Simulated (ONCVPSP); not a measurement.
# An ONCV potential for Si, from input to tests

Aim: build the potential from the settings below, then test how well it stands in for the atom: other configurations, scattering, ghost states and the plane-wave cutoff that it needs.

Program: ONCVPSP 4.0.1.1 (patched build). Reference atom: PBE, scalar-relativistic, spherical and spin-unpolarised. All values are calculated.

### 1 The atom and the settings

The settings as typed:

```
element                 : silicon (Si, Z = 14)
type                    : optimised norm-conserving Vanderbilt (ONCV)
frozen core             : [He]
valence charge          : 12
reference configuration : 2s2 2p6 3s2 3p1.75 (charge +0.25)
partial waves           : 2s+3s: rc 1.05 bohr, ncon 4, nbas 8, qcut 9.4 1/bohr, 2 projectors; 2p+3p: rc 0.95 bohr, ncon 3, nbas 6, qcut 12.7 1/bohr, 2 projectors; d scattering state at 0.44 Ha: rc 1.05 bohr, ncon 4, nbas 8, qcut 7.7 1/bohr, 2 projectors, debl 0.8 Ha
local potential         : polynomial inside 0.85 bohr (lpopt 4, dvloc0 4 Ha)
core correction         : polynomial model core, fcfact 0.25
```

The nodes and maxima of the atom's own shells, from an earlier all-electron run, set the scale for the radii.

All-electron outer shells of the reference configuration (PBE, scalar-relativistic, ld1.x):

```
shell  level (eV)  outermost node (bohr)  outermost maximum (bohr)
   1s    -1788.09                      –                      0.07
   2s     -141.63                   0.15                      0.45
   2p      -97.69                      –                      0.39
   3s      -12.71                   0.72                      1.77
   3p       -5.83                   0.72                      2.11
```

### 2 Generation

Input file Si.dat:

```
# ATOM AND REFERENCE CONFIGURATION
# atsym  z   nc   nv     iexc    psfile
  Si 14.00    1    4        4      upf
#
#   n    l    f
    1    0    2.00
    2    0    2.00
    2    1    6.00
    3    0    2.00
    3    1    1.75
#
# PSEUDOPOTENTIAL AND OPTIMIZATION
# lmax
    2
#
#   l,   rc,      ep,       ncon, nbas, qcut
    0    1.05    0.00    4    8    9.40
    1    0.95    0.00    3    6   12.70
    2    1.05    0.44    4    8    7.70
#
# LOCAL POTENTIAL
# lloc, lpopt,  rc(5),   dvloc0
    4    4    0.85    4.00
#
# VANDERBILT-KLEINMAN-BYLANDER PROJECTORs
# l, nproj, debl
    0    2    2.40
    1    2    1.60
    2    2    0.80
#
# MODEL CORE CHARGE
# icmod, fcfact, rcfact
    1    0.25    0.00
#
# LOG DERIVATIVE ANALYSIS
# epsh1, epsh2, depsh
   -7.00    5.00    0.04
#
# OUTPUT GRID
# rlmax, drl
    6.00    0.01
#
# TEST CONFIGURATIONS
# ncnf
    4
# nvcnf
#   n    l    f
    4
    2    0    2.00
    2    1    6.00
    3    0    2.00
    3    1    2.00
#
    4
    2    0    2.00
    2    1    6.00
    3    0    2.00
    3    1    1.00
#
    4
    2    0    2.00
    2    1    6.00
    3    0    2.00
    3    1    0.00
#
    4
    2    0    2.00
    2    1    6.00
    3    0    1.00
    3    1    3.00
#
```

Command:

```bash
$ oncvpsp.x < Si.dat > Si.out
```

What the program wrote to Si.out (without the consistency checks and plot data):

```text
ONCVPSP  (Optimized Norm-Conservinng Vanderbilt PSeudopotential)
scalar-relativistic version 4.0.1.1, modified

#   n    l    f        energy (Ha)
    1    0    2.00    -6.5711269E+01
    2    0    2.00    -5.2048283E+00
    2    1    6.00    -3.5901103E+00
    3    0    2.00    -4.6726916E-01
    3    1    1.75    -2.1408021E-01

Reference configufation results
  iterations    24
  all-electron total energy (Ha)   -2.89791402D+02

Begin loop to  construct optimized pseudo wave functions
and semi-local pseudopoentials for all angular momenta

Calculating optimized projector #   1

 for l=   0

    Fraction of norm inside rc  0.955487
    Optimizing pswf for qcut=   9.41 a_B^-1,  ecut=  44.28 Ha
    Residual kinetic energy error=  6.46D-06 Ha

    Energy error per electron        Cutoff
         Ha          eV             Ha
         0.01000     0.27211       24.36
         0.00100     0.02721       31.76
         0.00010     0.00272       37.92
         0.00001     0.00027       43.30

Calculating optimized projector #   2

 for l=   0

    Fraction of norm inside rc  0.057093
    Optimizing pswf for qcut=   9.41 a_B^-1,  ecut=  44.28 Ha
    Residual kinetic energy error=  7.28D-06 Ha

    Energy error per electron        Cutoff
         Ha          eV             Ha
         0.01000     0.27211       17.65
         0.00100     0.02721       24.67
         0.00010     0.00272       30.57
         0.00001     0.00027       37.14

Calculating optimized projector #   1

 for l=   1

    Fraction of norm inside rc  0.920053
    Optimizing pswf for qcut=  12.68 a_B^-1,  ecut=  80.42 Ha
    Residual kinetic energy error=  1.09D-04 Ha

    Energy error per electron        Cutoff
         Ha          eV             Ha
         0.01000     0.27211       60.57
         0.00100     0.02721       70.87
         0.00010     0.00272       82.65

Calculating optimized projector #   2

 for l=   1

    Fraction of norm inside rc  0.027874
    Optimizing pswf for qcut=  12.68 a_B^-1,  ecut=  80.42 Ha
    Residual kinetic energy error=  4.31D-05 Ha

    Energy error per electron        Cutoff
         Ha          eV             Ha
         0.01000     0.27211       49.20
         0.00100     0.02721       64.46
         0.00010     0.00272       76.31
         0.00001     0.00027      115.46

   Wellstate for l =  2  n =  3
     eigenvalue =   0.4400
     asymptotic potential =   0.9400
     half-point radius =  2.9246

   Wellstate for l =  2  n =  4
     eigenvalue =   1.2400
     asymptotic potential =   1.7400
     half-point radius =  3.7039

Calculating optimized projector #   1

 for l=   2

    Fraction of norm inside rc  0.054177
    Optimizing pswf for qcut=   7.70 a_B^-1,  ecut=  29.62 Ha
    Residual kinetic energy error=  8.16D-04 Ha

    Energy error per electron        Cutoff
         Ha          eV             Ha
         0.01000     0.27211       16.36
         0.00100     0.02721       28.65
         0.00010     0.00272      116.72
         0.00001     0.00027      206.01

Calculating optimized projector #   2

 for l=   2

    Fraction of norm inside rc  0.066547
    Optimizing pswf for qcut=   7.70 a_B^-1,  ecut=  29.62 Ha
    Residual kinetic energy error=  1.36D-03 Ha

    Energy error per electron        Cutoff
         Ha          eV             Ha
         0.01000     0.27211       19.45
         0.00100     0.02721       31.14
         0.00010     0.00272       83.61
         0.00001     0.00027      264.36

Construct Vanderbilt / Kleinmman-Bylander projectors

B matrix Hermiticity error, ll=   0
   1   2    5.0019E-04

  Orthonormal projector coefficients -5.0856E+00  1.6598E+00

B matrix Hermiticity error, ll=   1
   1   2    2.5883E-04

  Orthonormal projector coefficients -1.8706E+01 -5.7421E+00

B matrix Hermiticity error, ll=   2
   1   2    1.0754E-05

  Orthonormal projector coefficients -9.6134E+01 -3.3809E+00

Model core correction analysis
  based on d2Exc/dn_idn_j

d2excae - all-electron derivatives

   -8.333123D-02   -7.471924D-02   -3.930965D-03   -2.061304D-03
   -7.475001D-02   -8.096016D-02   -3.843301D-03   -2.699541D-03
   -4.218163D-03   -4.105946D-03   -3.415596D-04   -1.792274D-04
   -2.201342D-03   -2.827990D-03   -1.827578D-04   -1.309779D-04

d2excps - pseudofunction derivatives with no core correction

   -8.750123D-02   -7.644697D-02   -4.841096D-03   -2.559450D-03
   -7.647709D-02   -7.898952D-02   -3.649254D-03   -2.529846D-03
   -5.129474D-03   -3.911842D-03   -4.253614D-04   -1.971075D-04
   -2.699558D-03   -2.658282D-03   -2.006379D-04   -1.248423D-04

rms 2nd derivative error    1.358676E-03

Polynomial model core charge

d2excps - pseudofunction derivatives with core correction

   -7.727560D-02   -7.568077D-02   -3.914398D-03   -2.501341D-03
   -7.570967D-02   -7.926089D-02   -3.564899D-03   -2.530875D-03
   -4.201475D-03   -3.827460D-03   -3.418563D-04   -1.914577D-04
   -2.641343D-03   -2.659316D-03   -1.949880D-04   -1.243779D-04

rms 2nd derivative error    1.620257E-03

Pseudoatom total energy  -99.354171

Diagnostic tests using Vanderbilt-Kleinman-Bylander pseudopotentials
  1 or more projectors used as specified by nproj input data

   l    rcore       rmatch      e in        delta e   norm test  slope test

   0   1.0504341   1.0823275  -5.2048283   0.0000419   1.0001717   1.0001564
   0   1.0504341   1.0823275  -0.4672692   0.0000118   1.0000507   1.0000350

   1   0.9545553   0.9835377  -3.5901103  -0.0000727   1.0001466   1.0001501
   1   0.9545553   0.9835377  -0.2140802   0.0000115   1.0000732   1.0000766

   2   1.0504341   1.0823275   0.4400000   0.0000454   1.0000958   1.0000958
   2   1.0504341   1.0823275   1.2400000   0.0000573   1.0001189   1.0001189

 Testing for bound ghosts
   n   l    E NL Schr. Eq   E Basis Diag.   E Cutoff

   1   0       -5.204786       -5.204782    239.18
   2   0       -0.467257       -0.286870    239.18

   2   1       -3.590183       -3.590001    170.56
   3   1       -0.214069        0.224484    170.56

 Testing for highly-localized positive-energy ghosts
       l    <radius>/rc     E Basis Diag.   E Cutoff

       2        0.916983      142.770242    309.66  WARNING - GHOST(+)

Test configuration 0

   n   l     f        eae           eps        diff
   1   0  2.0000  -65.71126878
   2   0  2.0000   -5.20482834   -5.20478642    4.19D-05
   2   1  6.0000   -3.59011029   -3.59018294   -7.27D-05
   3   0  2.0000   -0.46726916   -0.46725738    1.18D-05
   3   1  1.7500   -0.21408021   -0.21406874    1.15D-05

    Total energies and differences
      AE_ref= -2.89791402D+02  AE_tst= -2.89791402D+02  dif=  0.00D+00
      PS_ref= -9.93541714D+01  PS_tst= -9.93541714D+01  dif= -7.11D-13
      PSP excitation error=  7.11D-13

Test configuration 1

   n   l     f        eae           eps        diff
   1   0  2.0000  -65.63199305
   2   0  2.0000   -5.12654738   -5.12658227   -3.49D-05
   2   1  6.0000   -3.51173570   -3.51199407   -2.58D-04
   3   0  2.0000   -0.39736459   -0.39735378    1.08D-05
   3   1  2.0000   -0.14998149   -0.14997423    7.26D-06

    Total energies and differences
      AE_ref= -2.89791402D+02  AE_tst= -2.89836820D+02  dif= -4.54D-02
      PS_ref= -9.93541714D+01  PS_tst= -9.93995898D+01  dif= -4.54D-02
      PSP excitation error=  1.84D-07

Test configuration 2

   n   l     f        eae           eps        diff
   1   0  2.0000  -65.98789348
   2   0  2.0000   -5.47570426   -5.47540129    3.03D-04
   2   1  6.0000   -3.86146401   -3.86064765    8.16D-04
   3   0  2.0000   -0.69950321   -0.69948141    2.18D-05
   3   1  1.0000   -0.42834919   -0.42830148    4.77D-05

    Total energies and differences
      AE_ref= -2.89791402D+02  AE_tst= -2.89552380D+02  dif=  2.39D-01
      PS_ref= -9.93541714D+01  PS_tst= -9.91151580D+01  dif=  2.39D-01
      PSP excitation error=  8.70D-06

Test configuration 3

   n   l     f        eae           eps        diff
   1   0  2.0000  -66.43699071
   2   0  2.0000   -5.90942986   -5.90871312    7.17D-04
   2   1  6.0000   -4.29635628   -4.29345596    2.90D-03
   3   0  2.0000   -1.04868596   -1.04861105    7.49D-05

    Total energies and differences
      AE_ref= -2.89791402D+02  AE_tst= -2.88964655D+02  dif=  8.27D-01
      PS_ref= -9.93541714D+01  PS_tst= -9.85275157D+01  dif=  8.27D-01
      PSP excitation error=  9.18D-05

Test configuration 4

   n   l     f        eae           eps        diff
   1   0  2.0000  -65.69471830
   2   0  2.0000   -5.18736989   -5.18938622   -2.02D-03
   2   1  6.0000   -3.57216206   -3.57408787   -1.93D-03
   3   0  1.0000   -0.42488424   -0.42493344   -4.92D-05
   3   1  3.0000   -0.17157127   -0.17157612   -4.85D-06

    Total energies and differences
      AE_ref= -2.89791402D+02  AE_tst= -2.89586398D+02  dif=  2.05D-01
      PS_ref= -9.93541714D+01  PS_tst= -9.91491414D+01  dif=  2.05D-01
      PSP excitation error= -2.59D-05
```

Wall time 5 s (1 thread of Neoverse-N1, shared host).

All-electron and pseudo partial waves u(r) = r·R(r), from the program's wave files:

```csv
r (bohr),2p AE,2p PS,2s AE,2s PS
0.053,0.1709,0.0512,-0.6321,0.2478
0.105,0.4765,0.1922,-0.4144,0.4809
0.158,0.7774,0.4064,0.0539,0.6992
0.210,1.0105,0.6542,0.5107,0.8864
0.262,1.1720,0.9046,0.8777,1.0410
0.315,1.2683,1.1295,1.1393,1.1612
0.368,1.3076,1.2978,1.2958,1.2421
0.420,1.3039,1.3950,1.3671,1.2843
0.473,1.2686,1.4226,1.3759,1.2920
0.525,1.2129,1.3880,1.3399,1.2693
0.578,1.1425,1.3061,1.2732,1.2208
0.630,1.0655,1.1971,1.1892,1.1539
0.683,0.9835,1.0747,1.0935,1.0722
0.735,0.9026,0.9568,0.9960,0.9842
0.788,0.8220,0.8477,0.8973,0.8916
0.840,0.7462,0.7549,0.8039,0.8014
0.893,0.6731,0.6745,0.7141,0.7133
0.945,0.6063,0.6062,0.6325,0.6323
0.998,0.5431,0.5431,0.5564,0.5563
1.050,0.4863,0.4862,0.4887,0.4886
1.102,0.4343,0.4343,0.4278,0.4278
1.155,0.3863,0.3862,0.3725,0.3724
1.208,0.3429,0.3429,0.3234,0.3234
1.260,0.3047,0.3046,0.2810,0.2810
1.313,0.2698,0.2697,0.2431,0.2431
1.365,0.2392,0.2391,0.2106,0.2105
```

Densities times 4π (e/bohr³); a dash where the program caps the true core:

```csv
r (bohr),pseudo valence,true core,model core
0.053,53.35,–,468.8
0.158,82.93,273.9,200.5
0.262,106.7,17.35,17.35
0.368,99.89,1.112,1.112
0.473,70.4,0.07566,0.07566
0.578,39.9,0.005308,0.005308
0.683,19.82,0.0003872,0.0003872
0.788,9.555,2.865e-05,2.865e-05
0.893,4.9,2.143e-06,2.143e-06
0.998,2.775,1.781e-07,1.781e-07
1.102,1.751,0,0
1.208,1.24,0,0
1.313,0.9849,0,0
```

### 3 Transferability, from the output's test configurations

The tests as a table, with energies relative to 2s2 2p6 3s2 3p1.75.

| valence configuration | charge | ΔE all-electron (eV) | error AE − PS (meV) |
| --- | --- | --- | --- |
| 2s2 2p6 3s2 3p2 | 0 | -1.236 | 0.0 |
| 2s2 2p6 3s2 3p1 | +1 | 6.504 | +0.2 |
| 2s2 2p6 3s2 3p0 | +2 | 22.497 | +2.5 |
| 2s2 2p6 3s1 3p3 | 0 | 5.578 | -0.7 |

### 4 Does it scatter like the atom?

Taken from the files of the generation run. The phase is arctan(r·R′/R) of the radial function R, unwrapped, with energies in Ha. A pole is an energy at which the radial function vanishes at the test radius. The pseudo phase is shifted by a multiple of π to meet the all-electron one at the reference energy. Levels narrower than the energy grid can be missing from the poles. The last column is the largest difference on the grid between −0.5 and +0.5 Ha.

```tsv
channel	radius (bohr)	reference (Ha)	poles AE	poles PS	window around the reference with phases within 0.05 rad (Ha)	largest difference near zero (rad)
s	1.06	-0.47	-4.54	-4.54	the whole range	0.000
p	0.97	-0.21	-2.65	-2.65	the whole range	0.000
d	1.06	0.44	none	none	the whole range	0.000
```

Phases (rad) along the scan:

```csv
E (Ha),p AE,p PS,s AE,s PS
-6.96,0.999,0.999,0.813,0.813
-6.32,0.885,0.886,0.290,0.290
-5.68,0.682,0.682,-0.841,-0.841
-5.04,0.252,0.252,-1.397,-1.397
-4.40,-0.533,-0.533,-1.604,-1.604
-3.76,-1.149,-1.149,-1.718,-1.718
-3.12,-1.444,-1.444,-1.802,-1.802
-2.48,-1.606,-1.606,-1.876,-1.876
-1.84,-1.717,-1.717,-1.954,-1.954
-1.20,-1.809,-1.809,-2.045,-2.045
-0.56,-1.897,-1.897,-2.162,-2.162
0.08,-1.992,-1.992,-2.323,-2.323
0.72,-2.107,-2.107,-2.560,-2.560
1.36,-2.259,-2.258,-2.901,-2.901
2.00,-2.470,-2.469,-3.318,-3.319
2.64,-2.770,-2.766,-3.700,-3.701
3.28,-3.154,-3.146,-3.976,-3.978
3.92,-3.542,-3.531,-4.160,-4.162
4.56,-3.847,-3.835,-4.286,-4.288
```

### 5 Plane-wave cutoff and ghosts

Read off the output, the cutoffs (Ha) at which the residual kinetic energy of the hardest occupied pseudo-wave falls to 1 and 0.1 mHa per electron: 71 Ha and 83 Ha.

The program's own ghost test: no bound ghost flagged; GHOST(+) flagged for d at 3885.0 eV.

Cutoff (Ha) at which the first wave of each channel reaches a given error (Ha per electron):

```csv
error,s,p,d
1.0e-02,24.4,60.6,16.4
3.2e-03,28.3,66.0,22.6
1.0e-03,31.8,70.9,28.6
3.2e-04,34.9,75.6,38.1
1.0e-04,37.9,82.7,116.7
3.2e-05,40.6,141.1,187.8
```

### 6 Summary of results

| quantity | value |
| --- | --- |
| cutoffs for 1 and 0.1 mHa per electron, occupied waves | 71 Ha and 83 Ha |
| bound ghosts | none found |
| GHOST(+) flags | d at 3885 eV |
| largest test error (AE − PS) | +2.5 meV, for 2s2 2p6 3s2 3p0 |
| largest phase difference near zero energy, channels read | 0.000 rad |
| rms error of d²Exc/dn², without and with the model core | 1.36 and 1.62 mHa |

What this shows: The worst unpolarised test, 2s2 2p6 3s2 3p0, is off by 2.5 meV on 22.5 eV; by total energies transferability rates as very good. By its cutoff, 71 Ha for the looser tolerance, it is very hard. The program's ghost test flags no bound state. Near zero energy the phases of the channels with partial waves agree within 0.001 rad. The program also flags highly localised states, GHOST(+) (d).
